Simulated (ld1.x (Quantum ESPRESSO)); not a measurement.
**Pseudopotential generation for nickel: TM, LDA (PZ)**

Do these settings give a usable potential? It is generated, then checked for transferability, scattering, ghosts and hardness.

Method: ld1.x (Quantum ESPRESSO) 7.5, LDA (PZ), scalar-relativistic.

## Step 1: Starting point

The settings as typed:

* element: nickel (Ni, Z = 28)
* type: norm-conserving Troullier–Martins (Kleinman–Bylander form)
* frozen core: [Ne] 3s2
* valence charge: 16
* reference configuration: 3p6 3d8 4s2 4p0
* partial waves: 4s (bound): rc 2.00 bohr; 3p (bound): rc 1.10 bohr; 3d (bound): rc 1.45 bohr
* local potential: all-electron potential smoothed inside 1.45 bohr (lloc = -1)
* core correction: a·sin(br)/r model core inside 0.95 bohr

The outer shells as boxes (Hund's rule for the drawing; the calculation is spin-unpolarised):

```
[Ne] core
3s [↑↓]
3p [↑↓][↑↓][↑↓]
3d [↑↓][↑↓][↑↓][↑ ][↑ ]
4s [↑↓]
4p [  ][  ][  ]
```

## Step 2: The generation run

Input file Ni.in:

```
 &input
   title='Ni', zed=28., rel=1, dft='PZ', iswitch=3,
   config='[Ar] 3d8 4s2 4p0',
   nld=3, rlderiv=2.20, eminld=-7.0, emaxld=5.0, deld=0.02
 /
 &inputp
   pseudotype=2, tm=.true., lloc=-1, rcloc=1.45,
   nlcc=.true., rcore=0.95,
   file_pseudopw='Ni.UPF', file_wfcaegen='ae.wfc', file_wfcncgen='nc.wfc', file_beta='beta', file_chi='chi'
 /
3
4S  1  0   2.00   0.00  2.00  2.00  0.0
3P  2  1   6.00   0.00  1.10  1.10  0.0
3D  3  2   8.00   0.00  1.45  1.45  0.0
 &test
   configts(1)='3p6 3d8 4s2 4p0'
 /
```

On the command line:

```bash
ld1.x < Ni.in > Ni.out
```

What the program wrote to Ni.out (without the banner and most projector matrices):

```text
     Program LD1 v.7.5
     --------------------------- All-electron run ----------------------------

     Ni
     scalar relativistic calculation

     atomic number is 28.00
     dft =PZ   lsd =0 sic =0 latt =0  beta=0.20 tr2=1.0E-14
     Exchange-correlation= PZ
                           (   1   1   0   0   0   0   0)
     mesh =1195 r(mesh) =  98.77016 a.u. xmin = -7.00 dx = 0.01250
     1 Ry =  13.60569312 eV, c = 137.03599908

     n l     nl                  e(Ry)          e(Ha)          e(eV)
     1 0     1S 1( 2.00)      -602.3315      -301.1658     -8195.1378
     2 0     2S 1( 2.00)       -72.0170       -36.0085      -979.8406
     2 1     2P 1( 6.00)       -62.0451       -31.0226      -844.1671
     3 0     3S 1( 2.00)        -8.1215        -4.0607      -110.4982
     3 1     3P 1( 6.00)        -5.2373        -2.6186       -71.2568
     3 2     3D 1( 8.00)        -0.6716        -0.3358        -9.1379
     4 0     4S 1( 2.00)        -0.4311        -0.2156        -5.8660
     4 1     4P 1( 0.00)        -0.0986        -0.0493        -1.3419

     final scf error:  8.2E-15 reached in  33 iterations

     Etot =   -3036.111944 Ry,   -1518.055972 Ha,  -41308.407400 eV

     Ekin =    3076.963985 Ry,    1538.481993 Ha,   41864.227733 eV
     Encl =   -7292.256356 Ry,   -3646.128178 Ha,  -99216.202148 eV
     Eh   =    1300.582333 Ry,     650.291167 Ha,   17695.324110 eV
     Exc  =    -121.401907 Ry,     -60.700954 Ha,   -1651.757096 eV

     normalization and overlap integrals

     s(1S/1S) =  1.000000  <r> =   0.0542  <r2> =    0.0039  r(max) =   0.0353
     s(2S/2S) =  1.000000  <r> =   0.2454  <r2> =    0.0711  r(max) =   0.2055
     s(2P/2P) =  1.000000  <r> =   0.2155  <r2> =    0.0570  r(max) =   0.1641
     s(3S/3S) =  1.000000  <r> =   0.7415  <r2> =    0.6357  r(max) =   0.6410
     s(3P/3P) =  1.000000  <r> =   0.7794  <r2> =    0.7184  r(max) =   0.6491
     s(3D/3D) =  1.000000  <r> =   1.0112  <r2> =    1.3888  r(max) =   0.6252
     s(4S/4S) =  1.000000  <r> =   2.7825  <r2> =    9.0536  r(max) =   2.2096
     s(4P/4P) =  1.000000  <r> =   4.2142  <r2> =   21.5588  r(max) =   3.1355

     ------------------------ End of All-electron run ------------------------

     --------------------- Generating NC pseudopotential ---------------------

      Generating local potential from pseudized AE potential:
      Matching radius rcloc =   1.4500

      Local pseudo, rcloc= 1.445 Estimated cut-off energy=    11.88 Ry

      Computing core charge for nlcc:

       r > 0.96 : true rho core
       r < 0.96 : rho core = a sin(br)/r    a=   3.40  b=   2.71

      Integrated core pseudo-charge :   1.66

      Wfc   4S  rcut= 1.999  Using Troullier-Martins method

      Wfc   3P  rcut= 1.097  Using Troullier-Martins method

      Wfc   3D  rcut= 1.445  Using Troullier-Martins method

     ------------------- End of pseudopotential generation -------------------

     [... the all-electron block is printed once more ...]


     Computing logarithmic derivative in   2.19584
     Computing logarithmic derivative in   2.19584
     Computing the partial wave expansion
     R is outside the sphere for l=    0 j= 0.00
     R is outside the sphere for l=    1 j= 0.00
     R is outside the sphere for l=    2 j= 0.00

     ---------------------- Testing the pseudopotential ----------------------

     Ni
     scalar relativistic calculation

     atomic number is 28.00   valence charge is 16.00
     dft =PZ   lsd =0 sic =0 latt =0  beta=0.20 tr2=1.0E-14
     mesh =1195 r(mesh) =  98.77016 xmin = -7.00 dx = 0.01250

     n l     nl             e AE (Ry)        e PS (Ry)    De AE-PS (Ry)
     2 1     3P   1( 6.00)       -5.23728       -5.23731        0.00003
     3 2     3D   1( 8.00)       -0.67162       -0.67163        0.00000
     1 0     4S   1( 2.00)       -0.43115       -0.43115        0.00000
     3 1     4P   1( 0.00)       -0.09863       -0.09519       -0.00344

     eps = 6.4E-16  iter =  6

     Etot =   -3036.111944 Ry,   -1518.055972 Ha,  -41308.407400 eV
     Etotps =  -252.023421 Ry,    -126.011711 Ha,   -3428.953327 eV

     Ekin =     164.916697 Ry,      82.458349 Ha,    2243.805975 eV
     Encl =    -519.081374 Ry,    -259.540687 Ha,   -7062.461885 eV
     Ehrt =     219.570936 Ry,     109.785468 Ha,    2987.414773 eV
     Ecxc =     -30.773515 Ry,     -15.386757 Ha,    -418.695000 eV
     (Ecc =      -1.772856 Ry,      -0.886428 Ha,     -24.120941 eV)
     Epseu=     -86.656165 Ry,     -43.328083 Ha,   -1179.017191 eV

     ---------------------- End of pseudopotential test ----------------------
```

It took 9.3 s on 1 thread, shared host. (Generation and the later configuration tests together.)

Partial waves on a coarse radial grid (AE all-electron, PS pseudo):

| r (bohr) | 3p AE | 3p PS |
| --- | --- | --- |
| 0.100 | -0.6011 | 0.0775 |
| 0.200 | -0.4342 | 0.2887 |
| 0.300 | 0.1834 | 0.5759 |
| 0.400 | 0.7358 | 0.8625 |
| 0.500 | 1.0713 | 1.0798 |
| 0.600 | 1.2073 | 1.1903 |
| 0.700 | 1.2060 | 1.1951 |
| 0.800 | 1.1253 | 1.1219 |
| 0.900 | 1.0065 | 1.0060 |
| 1.000 | 0.8754 | 0.8754 |
| 1.100 | 0.7468 | 0.7468 |
| 1.200 | 0.6284 | 0.6284 |
| 1.300 | 0.5234 | 0.5234 |
| 1.400 | 0.4326 | 0.4326 |
| 1.500 | 0.3554 | 0.3554 |
| 1.600 | 0.2906 | 0.2906 |
| 1.700 | 0.2368 | 0.2368 |
| 1.800 | 0.1924 | 0.1924 |
| 1.900 | 0.1559 | 0.1559 |
| 2.000 | 0.1260 | 0.1260 |
| 2.100 | 0.1018 | 0.1018 |
| 2.200 | 0.0821 | 0.0821 |
| 2.300 | 0.0661 | 0.0661 |
| 2.400 | 0.0532 | 0.0532 |
| 2.500 | 0.0427 | 0.0427 |
| 2.600 | 0.0343 | 0.0343 |

(Continued in part 2 of 2.)
